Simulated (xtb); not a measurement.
**One shape, several levels: doublet C5H15Si**

We compute a comparison of 3 runs (GFN2-xTB, GFN0-xTB, GFN1-xTB) of doublet C5H15Si. 

The results are computed with xtb 6.7.1.

1 further run of the same task is left out (it didn't finish).

### 1 Starting point

C5H15Si: 21 atoms, total charge 0, spin state doublet. As SMILES of the parent species, `C[Si-](C)(C)(C)C`. The shape is that of a GFN2-xTB optimisation. That shape belongs to the parent species and isn't relaxed for this state.

Some bond lengths: Si1–C2 2.035 Å, Si1–C6 2.035 Å, Si1–C10 1.948 Å, Si1–C14 1.949 Å, Si1–C18 1.949 Å, C2–H3 1.093 Å, C2–H4 1.092 Å, C2–H5 1.093 Å, C6–H7 1.093 Å, C6–H8 1.093 Å, C6–H9 1.092 Å, C10–H11 1.086 Å, C10–H12 1.086 Å, C10–H13 1.087 Å, C14–H15 1.086 Å, C14–H16 1.087 Å. Some angles: C2–Si1–C6 179.9°, C2–Si1–C10 90.0°, C2–Si1–C14 90.0°, C2–Si1–C18 90.0°, C6–Si1–C10 90.0°, C6–Si1–C14 90.0°, C6–Si1–C18 89.9°, C10–Si1–C14 119.7°, C10–Si1–C18 120.1°, C14–Si1–C18 120.1°.

### 2 Energy and gradient at GFN2-xTB (run 1)

coord

```
$coord angs
    -0.0004800    -0.0004900     0.0005900  Si
    -0.0060700    -0.0055800     2.0359500  C
    -1.0055200    -0.1560600     2.4507100  H
     0.3629900     0.9326900     2.4565800  H
     0.6217200    -0.7968000     2.4524700  H
     0.0033500     0.0010700    -2.0339500  C
    -0.9939300    -0.1539900    -2.4530000  H
     0.6365600    -0.7857300    -2.4506800  H
     0.3688100     0.9422900    -2.4509300  H
     1.9477300     0.0299200     0.0058700  C
     2.3488800     0.5286200     0.8829700  H
     2.3545600     0.5251200    -0.8705600  H
     2.3355600    -0.9854900     0.0093200  H
    -0.9933800     1.6762300     0.0009400  C
    -1.6261300     1.7802300    -0.8753000  H
    -0.3033500     2.5160800    -0.0006700  H
    -1.6241400     1.7816600     0.8782800  H
    -0.9520000    -1.7016500    -0.0073500  C
    -0.6989100    -2.3092800    -0.8709000  H
    -2.0242900    -1.5270800    -0.0420800  H
    -0.7519400    -2.2917500     0.8817400  H
$end
```

On the command line:

```console
$ xtb coord -c 0 -u 1 --grad --gfn 2 > out.txt 2> xtb.err
```

Output:

```text
* xtb version 6.7.1
[...]
          :  # basis functions                  45          :
[...]
          :  # electrons                        39          :
[...]
          :  Hamiltonian                  GFN2-xTB          :
[...]
          :  net charge                          0          :
          :  unpaired electrons                  1          :
[...]
   *** convergence criteria satisfied after 12 iterations ***
[...]
         ::                     SUMMARY                     ::
         :::::::::::::::::::::::::::::::::::::::::::::::::::::
         :: total energy             -19.953952158956 Eh    ::
         :: gradient norm              0.028994280195 Eh/a0 ::
         :: HOMO-LUMO gap              6.222935949916 eV    ::
         ::.................................................::
         :: SCC energy               -20.245037621208 Eh    ::
         :: -> isotropic ES            0.022415241618 Eh    ::
         :: -> anisotropic ES          0.009957850968 Eh    ::
         :: -> anisotropic XC          0.013418163852 Eh    ::
         :: -> dispersion             -0.013717692903 Eh    ::
         :: repulsion energy           0.291085462252 Eh    ::
         :: add. restraining           0.000000000000 Eh    ::
         :: total charge               0.000000000009 e     ::
         :::::::::::::::::::::::::::::::::::::::::::::::::::::
[...]
        20        1.0000           -0.3395596              -9.2399 (HOMO)
        21                         -0.1108709              -3.0169 (LUMO)
[...]
     #   Z          covCN         q      C6AA      α(0)
     1  14 Si       4.268     0.479    97.175    18.849
     2   6 C        3.608    -0.171    24.450     7.143
     3   1 H        0.924     0.035     2.518     2.481
     4   1 H        0.924     0.035     2.517     2.481
     5   1 H        0.924     0.035     2.517     2.481
     6   6 C        3.609    -0.171    24.448     7.142
     7   1 H        0.924     0.035     2.518     2.482
     8   1 H        0.924     0.035     2.518     2.482
     9   1 H        0.924     0.035     2.516     2.481
    10   6 C        3.640    -0.195    24.756     7.155
    11   1 H        0.925     0.027     2.632     2.537
    12   1 H        0.925     0.027     2.632     2.537
    13   1 H        0.925     0.026     2.650     2.545
    14   6 C        3.640    -0.195    24.756     7.155
[...]
molecular dipole:
                 x           y           z       tot (Debye)
 q only:       -0.002      -0.002       0.001
   full:       -0.002      -0.003      -0.001       0.009
molecular quadrupole (traceless):
[...]
          | TOTAL ENERGY              -19.953952158956 Eh   |
          | GRADIENT NORM               0.028994280195 Eh/α |
          | HOMO-LUMO GAP               6.222935949916 eV   |
           -------------------------------------------------
[...]
```

Standard error:

```text
normal termination of xtb
```

Wall time 0.029 s (1 thread of Intel Xeon 6975P-C (Granite Rapids), shared host).

### 3 Energy and forces at GFN0-xTB (run 2)

xcontrol

```
$chrg 0
$spin 1
$end
```

in.coord

```
$coord angs
    -0.0004800    -0.0004900     0.0005900  Si
    -0.0060700    -0.0055800     2.0359500  C
    -1.0055200    -0.1560600     2.4507100  H
     0.3629900     0.9326900     2.4565800  H
     0.6217200    -0.7968000     2.4524700  H
     0.0033500     0.0010700    -2.0339500  C
    -0.9939300    -0.1539900    -2.4530000  H
     0.6365600    -0.7857300    -2.4506800  H
     0.3688100     0.9422900    -2.4509300  H
     1.9477300     0.0299200     0.0058700  C
     2.3488800     0.5286200     0.8829700  H
     2.3545600     0.5251200    -0.8705600  H
     2.3355600    -0.9854900     0.0093200  H
    -0.9933800     1.6762300     0.0009400  C
    -1.6261300     1.7802300    -0.8753000  H
    -0.3033500     2.5160800    -0.0006700  H
    -1.6241400     1.7816600     0.8782800  H
    -0.9520000    -1.7016500    -0.0073500  C
    -0.6989100    -2.3092800    -0.8709000  H
    -2.0242900    -1.5270800    -0.0420800  H
    -0.7519400    -2.2917500     0.8817400  H
$end
```

On the command line:

```console
$ xtb in.coord --grad -I xcontrol --gfn 0 > in.out 2> xtb.err
```

Output, cut to the lines that bear on the results:

```text
* xtb version 6.7.1
[...]
          :  # basis functions                  60          :
[...]
          :  # electrons                        39          :
[...]
 Zeroth order Hamiltonian       ...        0 min,  0.001 sec (  8.415%)
[...]
         ::                     SUMMARY                     ::
         :::::::::::::::::::::::::::::::::::::::::::::::::::::
         :: total energy             -20.623201240383 Eh    ::
         :: gradient norm              0.029513725347 Eh/a0 ::
         :: HOMO-LUMO gap              5.622267413112 eV    ::
         ::.................................................::
         :: H0 energy                -20.849266748262 Eh    ::
         :: repulsion energy           0.325480098423 Eh    ::
         :: electrostat energy        -0.092398979193 Eh    ::
         :: -> Gsolv                   0.000000000000 Eh    ::
         ::    -> Gsasa                0.000000000000 Eh    ::
         ::    -> Gshift               0.000000000000 Eh    ::
         :: dispersion energy         -0.007015611350 Eh    ::
         :: short-range corr.          0.000000000000 Eh    ::
         :: add. restraining           0.000000000000 Eh    ::
         :: total charge               0.000000000000 e     ::
         :::::::::::::::::::::::::::::::::::::::::::::::::::::
[...]
        20        1.0000           -0.3961048             -10.7786 (HOMO)
        21                         -0.1894902              -5.1563 (LUMO)
[...]
          | TOTAL ENERGY              -20.623201240383 Eh   |
          | GRADIENT NORM               0.029513725347 Eh/α |
          | HOMO-LUMO GAP               5.622267413112 eV   |
           -------------------------------------------------
[...]
```

Standard error:

```text
normal termination of xtb
```

Wall time 0.033 s (1 thread of Intel Xeon 6975P-C (Granite Rapids), shared host).

### 4 Energy and forces at GFN1-xTB (run 3)

.CHRG

```
0
```

.UHF

```
1
```

mol.coord

```
$coord
     -0.000907068540     -0.000925965801      0.001114938414  si
     -0.011470637576     -0.010544671775      3.847387903432  c
     -1.900157412834     -0.294910659009      4.631170710882  h
      0.685951685978      1.762528659177      4.642263403233  h
      1.174880526202     -1.505733776102      4.634496628861  h
      0.006330582517      0.002022006953     -3.843608451183  c
     -1.878255487049     -0.290998925931     -4.635498183707  h
      1.202924061892     -1.484814507902     -4.631114019098  h
      0.696949892023      1.780670029974     -4.631586450629  h
      3.680676264717      0.056540605649      0.011092692352  c
      4.438739899611      0.998947024000      1.668571476261  h
      4.449473543999      0.992332982563     -1.645119975054  h
      4.413568747631     -1.862306198557      0.017612247482  h
     -1.877216137681      3.167615621881      0.001776342557  c
     -3.072940343038      3.364147138843     -1.654077276885  h
     -0.573248419905      4.754702107648     -0.001266116503  h
     -3.069179788050      3.366849447201      1.659708660736  h
     -1.799019270644     -3.215652459969     -0.013889487016  c
     -1.320748485762     -4.363906745076     -1.645762481937  h
     -3.825353696819     -2.885762970394     -0.079519675324  h
     -1.420960662151     -4.330779846111      1.666247113128  h
$end
```

On the command line:

```console
$ xtb mol.coord --grad --json --gfn 1 -P 1 | tee run.log
```

Output:

```text
* xtb version 6.7.1
[...]
          :  # basis functions                  60          :
[...]
          :  # electrons                        39          :
[...]
          :  Hamiltonian                  GFN1-xTB          :
[...]
          :  net charge                          0          :
          :  unpaired electrons                  1          :
[...]
   *** convergence criteria satisfied after 10 iterations ***
[...]
         ::                     SUMMARY                     ::
         :::::::::::::::::::::::::::::::::::::::::::::::::::::
         :: total energy             -20.428140842064 Eh    ::
         :: gradient norm              0.023378853395 Eh/a0 ::
         :: HOMO-LUMO gap              6.709261203465 eV    ::
         ::.................................................::
         :: SCC energy               -20.705003811997 Eh    ::
         :: -> electrostatic           0.002546417275 Eh    ::
         :: repulsion energy           0.285899609606 Eh    ::
         :: dispersion energy         -0.009036639672 Eh    ::
         :: halogen bond corr.         0.000000000000 Eh    ::
         :: add. restraining           0.000000000000 Eh    ::
         :: total charge               0.000000000158 e     ::
         :::::::::::::::::::::::::::::::::::::::::::::::::::::
[...]
        20        1.0000           -0.3858785             -10.5003 (HOMO)
        21                         -0.1393177              -3.7910 (LUMO)
[...]
     #   Z sym  total        # sym  WBO       # sym  WBO       # sym  WBO
 ---------------------------------------------------------------------------
     1  14 si   4.739 --    10 c    0.921    14 c    0.921    18 c    0.920
                             6 c    0.773     2 c    0.773
     2   6 c    3.908 --     3 h    0.962     4 h    0.962     5 h    0.962
                             1 si   0.773     6 c    0.142
     3   1 h    1.004 --     2 c    0.962
     4   1 h    1.004 --     2 c    0.962
     5   1 h    1.004 --     2 c    0.962
     6   6 c    3.909 --     9 h    0.962     8 h    0.962     7 h    0.962
                             1 si   0.773     2 c    0.142
     7   1 h    1.004 --     6 c    0.962
     8   1 h    1.004 --     6 c    0.962
     9   1 h    1.004 --     6 c    0.962
    10   6 c    3.960 --    12 h    0.959    11 h    0.959    13 h    0.946
[...]
          | TOTAL ENERGY              -20.428140842064 Eh   |
          | GRADIENT NORM               0.023378853395 Eh/α |
          | HOMO-LUMO GAP               6.709261203465 eV   |
           -------------------------------------------------
[...]
```

Standard error:

```text
normal termination of xtb
```

It took 0.042 s on 1 thread of Intel Xeon 6975P-C (Granite Rapids), shared host.

### 5 Overview of the runs

```csv
run,level,energy (Eh),dipole moment (D),HOMO energy (eV),LUMO energy (eV),wall time
1,GFN2-xTB,-19.953952,0.01,-9.24,-3.02,0.029 s
2,GFN0-xTB,-20.623201,0.01,-10.78,-5.16,0.033 s
3,GFN1-xTB,-20.428141,0.01,-10.50,-3.79,0.042 s
```

### 6 Summary of results

| quantity | value |
| --- | --- |
| run 3: total energy | -20.42814 Eh |
| run 3: dipole moment | 0.01 D |
| run 3: HOMO energy (partly filled) | -10.50 eV |
| run 3: LUMO energy | -3.79 eV |
| run 3: dispersion energy | -23.73 kJ/mol |
| run 3: largest force on an atom | 0.534 eV/Å |

In words: Force-field and semi-empirical energies have zeros of their own, so their totals don't compare. All runs together took 0.1 s, the longest 0.042 s.
